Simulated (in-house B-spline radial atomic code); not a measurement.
# Lv⁷⁺: excited configurations

How much energy does it take to promote electrons of Lv⁷⁺ to other shells? Each configuration is solved by itself and compared with the reference.

Method: Dirac-Hartree-Fock, average of configuration, Fermi nucleus, basis-set limit. Code: in-house B-spline radial atomic code version 1.

## 1. Starting point

* element: livermorium (Z = 116)
* charge: +7
* electrons: 109
* configuration: [Rn] 5f14 6d7 7s2
* Hamiltonian: Dirac-Coulomb
* nucleus: Fermi, rms radius 6.123 fm

Outer shells as boxes (Hund's rule):

[Rn] 5f14 6d7 7s2
```
[Rn] core
5f [↑↓][↑↓][↑↓][↑↓][↑↓][↑↓][↑↓]
6d [↑↓][↑↓][↑ ][↑ ][↑ ]
7s [↑↓]
```

The boxes draw the filling by Hund's rule, which heavy ions in jj coupling don't follow; these runs average over all states of the configuration.

The configuration is taken from the isoelectronic series, and need not be the lowest at this charge.

Input settings:

```ini
Z = 116
electrons = 109.0
configuration = [Rn] 5f14 6d7 7s2
hamiltonian = dirac
method = hf
spin_polarised = False
nucleus = fermi
rms_radius = 6.122588435307758
mass_number = 293
atomic_mass = 293.204583
speed_of_light = 137.035999084
```

The reference is known from an earlier run: -52193.968906 hartree in all. Up to eight levels, counted from the top:

| orbital | occupation | energy (eV) | <r> (bohr) |
| --- | --- | --- | --- |
| 6s1/2 | 2 | -302.43 | 0.8453 |
| 6p1/2 | 2 | -252.41 | 0.8897 |
| 5f5/2 | 6 | -238.02 | 0.6317 |
| 5f7/2 | 8 | -229.22 | 0.6459 |
| 6p3/2 | 4 | -184.41 | 1.087 |
| 6d3/2 | 2.8 | -121.65 | 1.261 |
| 6d5/2 | 4.2 | -115.35 | 1.325 |
| 7s1/2 | 2 | -101.70 | 1.722 |

## 2. Run with [Rn] 5f13 6d7 7s2 9d1

Changes to the settings of step 1:

```diff
@@ -2,3 +2,3 @@
 electrons = 109.0
-configuration = [Rn] 5f14 6d7 7s2
+configuration = [Rn] 5f13 6d7 7s2 9d1
 hamiltonian = dirac
```

From the run's result record (rounded, not every field):

```text
{
  "status": "converged",
  "iterations": 10,
  "energy [hartree]": {"total": -52186.4751232, "kinetic": 77737.9812377, "nuclear": -147072.718937, "coulomb": 17865.7253058, "exact_exchange": -717.462729287},
  "breit [hartree]": {"gaunt": 102.3107, "retardation": -10.1979, "frequency_dependence": -2.972533},
  "qed [hartree]": {"uehling": -40.73303, "wichmann_kroll": 2.615711},
  "recoil [hartree]": 0.04421637,
  "orbitals [hartree, bohr; first row names the columns]": [
    ["name", "occ", "eps", "<r>"],
    ["1s1/2", 2.0, -7799.7046, 0.0091518],
    ["2s1/2", 2.0, -1626.2374, 0.037476],
    ["2p1/2", 2.0, -1587.8018, 0.028699],
    ["2p3/2", 4.0, -1098.1471, 0.042825],
    ["3s1/2", 2.0, -447.18628, 0.10001],
    ["3p1/2", 2.0, -427.78688, 0.092045],
    ["3p3/2", 4.0, -307.87584, 0.11715],
    ["3d3/2", 4.0, -277.06201, 0.099759],
    ["3d5/2", 6.0, -257.67781, 0.10643],
    ["4s1/2", 2.0, -135.60312, 0.21481],
    ["4p1/2", 2.0, -125.85776, 0.20992],
    ["4p3/2", 4.0, -90.98383, 0.25445],
    ["4d3/2", 4.0, -75.719238, 0.24559],
    ["4d5/2", 6.0, -70.29821, 0.25721],
    ["5s1/2", 2.0, -40.683402, 0.42423],
    ["5p1/2", 2.0, -36.136323, 0.42955],
    ["5p3/2", 4.0, -25.93103, 0.51326],
    ["4f5/2", 6.0, -50.355848, 0.23644],
    ["4f7/2", 8.0, -48.761407, 0.24182],
    ["5d3/2", 4.0, -19.183558, 0.5384],
    ["5d5/2", 6.0, -17.742386, 0.56229],
    ["6s1/2", 2.0, -11.821683, 0.83801],
    ["6p1/2", 2.0, -9.9592263, 0.88013],
    ["6p3/2", 4.0, -7.3774106, 1.0688],
    ["5f5/2", 5.5714, -9.5639935, 0.62523],
    ["5f7/2", 7.4286, -9.2354509, 0.63875],
    ["6d3/2", 2.8, -5.003152, 1.2268],
    ["6d5/2", 4.2, -4.7511937, 1.2861],
    ["7s1/2", 2.0, -4.1345085, 1.6702],
    ["9d3/2", 0.4, -0.88439061, 6.509],
    ["9d5/2", 0.6, -0.86800837, 6.6375]
  ],
  "sum_r [bohr^k]": {"-1": 1269.169, "1": 53.94935, "2": 89.1569},
  "energy_minus_base [hartree]": 7.49378251
}
```

Run time: 2.2 s. Hardware: 1 thread, shared host.

energy_minus_base is the energy less that of the reference run.

## 3. [Rn] 5f14 6d6 7s2 7f1

Changes to the settings of step 2:

```diff
@@ -2,3 +2,3 @@
 electrons = 109.0
-configuration = [Rn] 5f13 6d7 7s2 9d1
+configuration = [Rn] 5f14 6d6 7s2 7f1
 hamiltonian = dirac
```

Result record:

```text
{
  "status": "converged",
  "iterations": 10,
  "energy [hartree]": {"total": -52191.024133, "kinetic": 77740.1174314, "nuclear": -147131.283799, "coulomb": 17919.0156937, "exact_exchange": -718.873458675},
  "breit [hartree]": {"gaunt": 102.2971, "retardation": -10.19569, "frequency_dependence": -2.971819},
  "qed [hartree]": {"uehling": -40.73162, "wichmann_kroll": 2.615622},
  "recoil [hartree]": 0.04421206,
  "orbitals [hartree, bohr; first row names the columns]": [
    ["name", "occ", "eps", "<r>"],
    ["1s1/2", 2.0, -7799.1884, 0.0091518],
    ["2s1/2", 2.0, -1625.6938, 0.037476],
    ["2p1/2", 2.0, -1587.2663, 0.028698],
    ["2p3/2", 4.0, -1097.5974, 0.042824],
    ["3s1/2", 2.0, -446.60247, 0.10001],
    ["3p1/2", 2.0, -427.20697, 0.092043],
    ["3p3/2", 4.0, -307.2925, 0.11715],
    ["3d3/2", 4.0, -276.48268, 0.099759],
    ["3d5/2", 6.0, -257.09631, 0.10643],
    ["4s1/2", 2.0, -135.03161, 0.21483],
    ["4p1/2", 2.0, -125.28606, 0.20994],
    ["4p3/2", 4.0, -90.422014, 0.25449],
    ["4d3/2", 4.0, -75.155507, 0.24565],
    ["4d5/2", 6.0, -69.736548, 0.25728],
    ["5s1/2", 2.0, -40.161617, 0.42469],
    ["5p1/2", 2.0, -35.620983, 0.43014],
    ["5p3/2", 4.0, -25.45611, 0.51448],
    ["4f5/2", 6.0, -49.794641, 0.23627],
    ["4f7/2", 8.0, -48.200909, 0.24164],
    ["5d3/2", 4.0, -18.735757, 0.5403],
    ["5d5/2", 6.0, -17.305363, 0.56451],
    ["6s1/2", 2.0, -11.478764, 0.84298],
    ["6p1/2", 2.0, -9.6260719, 0.88616],
    ["6p3/2", 4.0, -7.0968356, 1.0792],
    ["5f5/2", 6.0, -9.1300089, 0.63064],
    ["5f7/2", 8.0, -8.8066302, 0.64469],
    ["6d3/2", 2.4, -4.7868687, 1.2446],
    ["6d5/2", 3.6, -4.5480732, 1.3048],
    ["7s1/2", 2.0, -3.9739675, 1.6897],
    ["7f5/2", 0.42857, -1.3585995, 3.7509],
    ["7f7/2", 0.57143, -1.349838, 3.7843]
  ],
  "sum_r [bohr^k]": {"-1": 1269.674, "1": 50.8228, "2": 56.22108},
  "energy_minus_base [hartree]": 2.9447727
}
```

Run time: 2 s. Hardware: 1 thread, shared host.

## 4. [Xe] 4f14 5d10 5f14 6s2 6p5 6d7 7s2 9g1

Changes to the settings of step 3:

```diff
@@ -2,3 +2,3 @@
 electrons = 109.0
-configuration = [Rn] 5f14 6d6 7s2 7f1
+configuration = [Xe] 4f14 5d10 5f14 6s2 6p5 6d7 7s2 9g1
 hamiltonian = dirac
```

Result record:

```text
{
  "status": "converged",
  "iterations": 10,
  "energy [hartree]": {"total": -52186.8864032, "kinetic": 77732.2805397, "nuclear": -147087.421834, "coulomb": 17886.3112762, "exact_exchange": -718.056384803},
  "breit [hartree]": {"gaunt": 102.2785, "retardation": -10.19347, "frequency_dependence": -2.97067},
  "qed [hartree]": {"uehling": -40.73016, "wichmann_kroll": 2.615495},
  "recoil [hartree]": 0.04422682,
  "orbitals [hartree, bohr; first row names the columns]": [
    ["name", "occ", "eps", "<r>"],
    ["1s1/2", 2.0, -7799.5488, 0.0091518],
    ["2s1/2", 2.0, -1626.0212, 0.037476],
    ["2p1/2", 2.0, -1587.5976, 0.028698],
    ["2p3/2", 4.0, -1097.9208, 0.042824],
    ["3s1/2", 2.0, -446.91714, 0.10001],
    ["3p1/2", 2.0, -427.52055, 0.092044],
    ["3p3/2", 4.0, -307.60573, 0.11715],
    ["3d3/2", 4.0, -276.79846, 0.099758],
    ["3d5/2", 6.0, -257.4118, 0.10643],
    ["4s1/2", 2.0, -135.34098, 0.21483],
    ["4p1/2", 2.0, -125.59443, 0.20995],
    ["4p3/2", 4.0, -90.729115, 0.2545],
    ["4d3/2", 4.0, -75.466934, 0.24564],
    ["4d5/2", 6.0, -70.04787, 0.25726],
    ["5s1/2", 2.0, -40.461511, 0.42469],
    ["5p1/2", 2.0, -35.919836, 0.43041],
    ["5p3/2", 4.0, -25.751956, 0.51495],
    ["4f5/2", 6.0, -50.105823, 0.23626],
    ["4f7/2", 8.0, -48.512162, 0.24163],
    ["5d3/2", 4.0, -19.034151, 0.53968],
    ["5d5/2", 6.0, -17.60529, 0.56393],
    ["5f5/2", 6.0, -9.42101, 0.62947],
    ["5f7/2", 8.0, -9.098997, 0.64339],
    ["6s1/2", 2.0, -11.691227, 0.84088],
    ["6p1/2", 1.6667, -9.8882009, 0.88453],
    ["6p3/2", 3.3333, -7.3609979, 1.075],
    ["6d3/2", 2.8, -4.9953315, 1.2392],
    ["6d5/2", 4.2, -4.7457443, 1.2988],
    ["7s1/2", 2.0, -4.1681522, 1.6797],
    ["9g7/2", 0.44444, -0.46469382, 11.46],
    ["9g9/2", 0.55556, -0.46380461, 11.484]
  ],
  "sum_r [bohr^k]": {"-1": 1269.295, "1": 58.68998, "2": 191.8746},
  "energy_minus_base [hartree]": 7.08250246
}
```

Run time: 2.8 s. Hardware: 1 thread, shared host.

## 5. Configuration [Rn] 5f14 6d7 7s1 7f1

Changes to the settings of step 4:

```diff
@@ -2,3 +2,3 @@
 electrons = 109.0
-configuration = [Xe] 4f14 5d10 5f14 6s2 6p5 6d7 7s2 9g1
+configuration = [Rn] 5f14 6d7 7s1 7f1
 hamiltonian = dirac
```

Result record:

```text
{
  "status": "converged",
  "iterations": 9,
  "energy [hartree]": {"total": -52191.5893128, "kinetic": 77737.2617168, "nuclear": -147142.580104, "coulomb": 17932.7597727, "exact_exchange": -719.030697885},
  "breit [hartree]": {"gaunt": 102.2933, "retardation": -10.19549, "frequency_dependence": -2.97206},
  "qed [hartree]": {"uehling": -40.72654, "wichmann_kroll": 2.61533},
  "recoil [hartree]": 0.04421208,
  "orbitals [hartree, bohr; first row names the columns]": [
    ["name", "occ", "eps", "<r>"],
    ["1s1/2", 2.0, -7799.0577, 0.0091518],
    ["2s1/2", 2.0, -1625.5492, 0.037476],
    ["2p1/2", 2.0, -1587.126, 0.028698],
    ["2p3/2", 4.0, -1097.4545, 0.042824],
    ["3s1/2", 2.0, -446.46045, 0.10001],
    ["3p1/2", 2.0, -427.06682, 0.092044],
    ["3p3/2", 4.0, -307.15362, 0.11715],
    ["3d3/2", 4.0, -276.34337, 0.09976],
    ["3d5/2", 6.0, -256.95733, 0.10643],
    ["4s1/2", 2.0, -134.89346, 0.21484],
    ["4p1/2", 2.0, -125.15099, 0.20994],
    ["4p3/2", 4.0, -90.287008, 0.25449],
    ["4d3/2", 4.0, -75.022315, 0.24565],
    ["4d5/2", 6.0, -69.603406, 0.25728],
    ["5s1/2", 2.0, -40.027397, 0.42477],
    ["5p1/2", 2.0, -35.49235, 0.43013],
    ["5p3/2", 4.0, -25.326478, 0.51445],
    ["4f5/2", 6.0, -49.660293, 0.23628],
    ["4f7/2", 8.0, -48.066636, 0.24165],
    ["5d3/2", 4.0, -18.609394, 0.54031],
    ["5d5/2", 6.0, -17.178892, 0.56456],
    ["6s1/2", 2.0, -11.355084, 0.84667],
    ["6p1/2", 2.0, -9.5251637, 0.88863],
    ["6p3/2", 4.0, -7.0140198, 1.0812],
    ["5f5/2", 6.0, -9.0048372, 0.63142],
    ["5f7/2", 8.0, -8.6814905, 0.64554],
    ["6d3/2", 2.8, -4.6998984, 1.2509],
    ["6d5/2", 4.2, -4.4625597, 1.3123],
    ["7s1/2", 1.0, -3.9473571, 1.6981],
    ["7f5/2", 0.42857, -1.3494434, 3.775],
    ["7f7/2", 0.57143, -1.340893, 3.8087]
  ],
  "sum_r [bohr^k]": {"-1": 1269.771, "1": 50.52762, "2": 55.36326},
  "energy_minus_base [hartree]": 2.37959288
}
```

Wall time 2.1 s (1 thread, shared host).

## 6. Configuration [Xe] 4f14 5d9 5f14 6s2 6p6 6d7 7s2 7f1

Changes to the settings of step 5:

```diff
@@ -2,3 +2,3 @@
 electrons = 109.0
-configuration = [Rn] 5f14 6d7 7s1 7f1
+configuration = [Xe] 4f14 5d9 5f14 6s2 6p6 6d7 7s2 7f1
 hamiltonian = dirac
```

Result record:

```text
{
  "status": "converged",
  "iterations": 10,
  "energy [hartree]": {"total": -52178.082832, "kinetic": 77728.428637, "nuclear": -147058.560298, "coulomb": 17868.519043, "exact_exchange": -716.470213476},
  "breit [hartree]": {"gaunt": 102.2768, "retardation": -10.19244, "frequency_dependence": -2.972152},
  "qed [hartree]": {"uehling": -40.73397, "wichmann_kroll": 2.61577},
  "recoil [hartree]": 0.04423263,
  "orbitals [hartree, bohr; first row names the columns]": [
    ["name", "occ", "eps", "<r>"],
    ["1s1/2", 2.0, -7799.8335, 0.0091518],
    ["2s1/2", 2.0, -1626.3391, 0.037475],
    ["2p1/2", 2.0, -1587.9138, 0.028698],
    ["2p3/2", 4.0, -1098.2377, 0.042823],
    ["3s1/2", 2.0, -447.2009, 0.1],
    ["3p1/2", 2.0, -427.80959, 0.092039],
    ["3p3/2", 4.0, -307.88289, 0.11714],
    ["3d3/2", 4.0, -277.08015, 0.099756],
    ["3d5/2", 6.0, -257.69037, 0.10642],
    ["4s1/2", 2.0, -135.58649, 0.21481],
    ["4p1/2", 2.0, -125.83967, 0.20992],
    ["4p3/2", 4.0, -90.966758, 0.25443],
    ["4d3/2", 4.0, -75.695706, 0.24582],
    ["4d5/2", 6.0, -70.27399, 0.25747],
    ["5s1/2", 2.0, -40.612968, 0.42394],
    ["5p1/2", 2.0, -36.050543, 0.4292],
    ["5p3/2", 4.0, -25.823374, 0.5129],
    ["4f5/2", 6.0, -50.344055, 0.23614],
    ["4f7/2", 8.0, -48.749306, 0.24151],
    ["5d3/2", 3.6, -19.143473, 0.53682],
    ["5d5/2", 5.4, -17.701426, 0.56045],
    ["5f5/2", 6.0, -9.4582164, 0.62463],
    ["5f7/2", 8.0, -9.1273765, 0.6381],
    ["6s1/2", 2.0, -11.716557, 0.83741],
    ["6p1/2", 2.0, -9.8531298, 0.87948],
    ["6p3/2", 4.0, -7.266644, 1.0682],
    ["6d3/2", 2.8, -4.8906781, 1.2278],
    ["6d5/2", 4.2, -4.6384508, 1.2875],
    ["7s1/2", 2.0, -4.0248166, 1.6722],
    ["7f5/2", 0.42857, -1.3714935, 3.713],
    ["7f7/2", 0.57143, -1.3624506, 3.7468]
  ],
  "sum_r [bohr^k]": {"-1": 1269.047, "1": 51.15459, "2": 56.56074},
  "energy_minus_base [hartree]": 15.8860737
}
```

Wall time 2.3 s (1 thread, shared host).

Radial density 4πr²n(r) and radial functions P(r) = rR(r):

| r (bohr) | 4πr²n | 5d5/2 | 6d5/2 | 7f7/2 |
| --- | --- | --- | --- | --- |
| 0.00148 | 130.2 | 0.0002 | 0.0001 | 0.0000 |
| 0.00239 | 178.8 | 0.0006 | 0.0003 | 0.0000 |
| 0.00386 | 215.4 | 0.0023 | 0.0010 | 0.0000 |
| 0.00623 | 216.8 | 0.0084 | 0.0036 | 0.0000 |
| 0.0100 | 187.8 | 0.0283 | 0.0122 | 0.0001 |
| 0.0162 | 189.7 | 0.0899 | 0.0388 | 0.0007 |
| 0.0262 | 234.7 | 0.2453 | 0.1056 | 0.0034 |
| 0.0422 | 207.6 | 0.5186 | 0.2225 | 0.0145 |
| 0.0681 | 223.9 | 0.6878 | 0.2914 | 0.0494 |
| 0.110 | 209.1 | 0.1434 | 0.0486 | 0.1166 |
| 0.177 | 185.5 | -0.8711 | -0.3741 | 0.1429 |
| 0.286 | 120.7 | -0.2366 | -0.0263 | -0.0194 |
| 0.461 | 81.75 | 1.4711 | 0.5748 | -0.2210 |
| 0.744 | 43.50 | 1.0717 | -0.3129 | -0.0223 |
| 1.20 | 17.54 | 0.1713 | -1.0601 | 0.3707 |
| 1.94 | 3.251 | 0.0043 | -0.4923 | 0.1982 |
| 3.12 | 0.3495 | -0.0001 | -0.0493 | -0.5289 |
| 5.04 | 0.1782 | 0.0000 | -0.0004 | -0.4256 |
| 8.13 | 0.001077 | 0.0000 | 0.0000 | -0.0335 |
| 13.1 | 1.130e-08 | 0.0000 | 0.0000 | -0.0001 |

Clear maxima of the radial density (full grid of the record): 0.0049, 0.026, 0.086, 0.18, 4.0 bohr.

X-ray form factor of the spherical density:

| sinθ/λ (1/Å) | f (electrons) |
| --- | --- |
| 0 | 109.000 |
| 0.1 | 105.368 |
| 0.2 | 97.661 |
| 0.3 | 88.446 |
| 0.4 | 79.393 |
| 0.6 | 64.962 |
| 0.8 | 54.529 |
| 1 | 46.719 |
| 1.4 | 36.226 |
| 1.8 | 29.318 |
| 2.5 | 20.589 |
| 4 | 12.531 |
| 6 | 8.072 |

## 7. [Rn] 5f13 6d7 7s2 7g1

Changes to the settings of step 6:

```diff
@@ -2,3 +2,3 @@
 electrons = 109.0
-configuration = [Xe] 4f14 5d9 5f14 6s2 6p6 6d7 7s2 7f1
+configuration = [Rn] 5f13 6d7 7s2 7g1
 hamiltonian = dirac
```

Result record:

```text
{
  "status": "converged",
  "iterations": 10,
  "energy [hartree]": {"total": -52186.4005286, "kinetic": 77737.7504227, "nuclear": -147078.910719, "coulomb": 17872.2491784, "exact_exchange": -717.489410483},
  "breit [hartree]": {"gaunt": 102.3088, "retardation": -10.19762, "frequency_dependence": -2.972497},
  "qed [hartree]": {"uehling": -40.73295, "wichmann_kroll": 2.615706},
  "recoil [hartree]": 0.04421541,
  "orbitals [hartree, bohr; first row names the columns]": [
    ["name", "occ", "eps", "<r>"],
    ["1s1/2", 2.0, -7799.6506, 0.0091518],
    ["2s1/2", 2.0, -1626.1819, 0.037476],
    ["2p1/2", 2.0, -1587.7468, 0.028699],
    ["2p3/2", 4.0, -1098.0913, 0.042825],
    ["3s1/2", 2.0, -447.12712, 0.10001],
    ["3p1/2", 2.0, -427.72818, 0.092044],
    ["3p3/2", 4.0, -307.81574, 0.11714],
    ["3d3/2", 4.0, -277.00286, 0.099758],
    ["3d5/2", 6.0, -257.61826, 0.10643],
    ["4s1/2", 2.0, -135.53859, 0.21481],
    ["4p1/2", 2.0, -125.79348, 0.20992],
    ["4p3/2", 4.0, -90.918358, 0.25445],
    ["4d3/2", 4.0, -75.65414, 0.24559],
    ["4d5/2", 6.0, -70.232814, 0.2572],
    ["5s1/2", 2.0, -40.616002, 0.42424],
    ["5p1/2", 2.0, -36.069179, 0.42957],
    ["5p3/2", 4.0, -25.865166, 0.51331],
    ["4f5/2", 6.0, -50.291392, 0.23644],
    ["4f7/2", 8.0, -48.696776, 0.24181],
    ["5d3/2", 4.0, -19.118709, 0.53849],
    ["5d5/2", 6.0, -17.678011, 0.5624],
    ["6s1/2", 2.0, -11.763573, 0.83846],
    ["6p1/2", 2.0, -9.9025436, 0.88074],
    ["6p3/2", 4.0, -7.3262453, 1.07],
    ["5f5/2", 5.5714, -9.5025957, 0.62555],
    ["5f7/2", 7.4286, -9.174336, 0.6391],
    ["6d3/2", 2.8, -4.9567895, 1.2293],
    ["6d5/2", 4.2, -4.7062744, 1.2888],
    ["7s1/2", 2.0, -4.0978997, 1.6736],
    ["7g7/2", 0.44444, -0.8023801, 5.901],
    ["7g9/2", 0.55556, -0.80008989, 5.9232]
  ],
  "sum_r [bohr^k]": {"-1": 1269.222, "1": 53.3143, "2": 82.50178},
  "energy_minus_base [hartree]": 7.56837714
}
```

It took 2.4 s on 1 thread, shared host.

## 8. The excitation energies

| net move | configuration | energy above the reference (eV) | largest <r> (bohr) |
| --- | --- | --- | --- |
| 7s → 7f | [Rn] 5f14 6d7 7s1 7f1 | 64.752 | 3.81 |
| 6d → 7f | [Rn] 5f14 6d6 7s2 7f1 | 80.131 | 3.78 |
| 6p → 9g | [Xe] 4f14 5d10 5f14 6s2 6p5 6d7 7s2 9g1 | 192.72 | 11.5 |
| 5f → 9d | [Rn] 5f13 6d7 7s2 9d1 | 203.92 | 6.64 |
| 5f → 7g | [Rn] 5f13 6d7 7s2 7g1 | 205.95 | 5.92 |
| 5d → 7f | [Xe] 4f14 5d9 5f14 6s2 6p6 6d7 7s2 7f1 | 432.28 | 3.75 |

Quantum defects of the promoted electron, δ = n − ζ/√(−2ε) with ζ = 8 and ε its orbital energy in hartree:

| promotion | δ |
| --- | --- |
| 6p → 9g | 0.697 |
| 5f → 9d | 2.951 |

**Reading.** At the bottom stands 7s → 7f (64.752 eV), at the top 5d → 7f (432.28 eV). 4 of them lie more than 2 % above the ionisation threshold that Koopmans' theorem gives (101.70 eV), where such states can decay by emitting an electron. Two partly filled shells share a symmetry and can mix in the average, which may lower the energy, for: 5f → 9d; 5d → 7f. These are averages over configurations, without correlation, not spectroscopic levels.
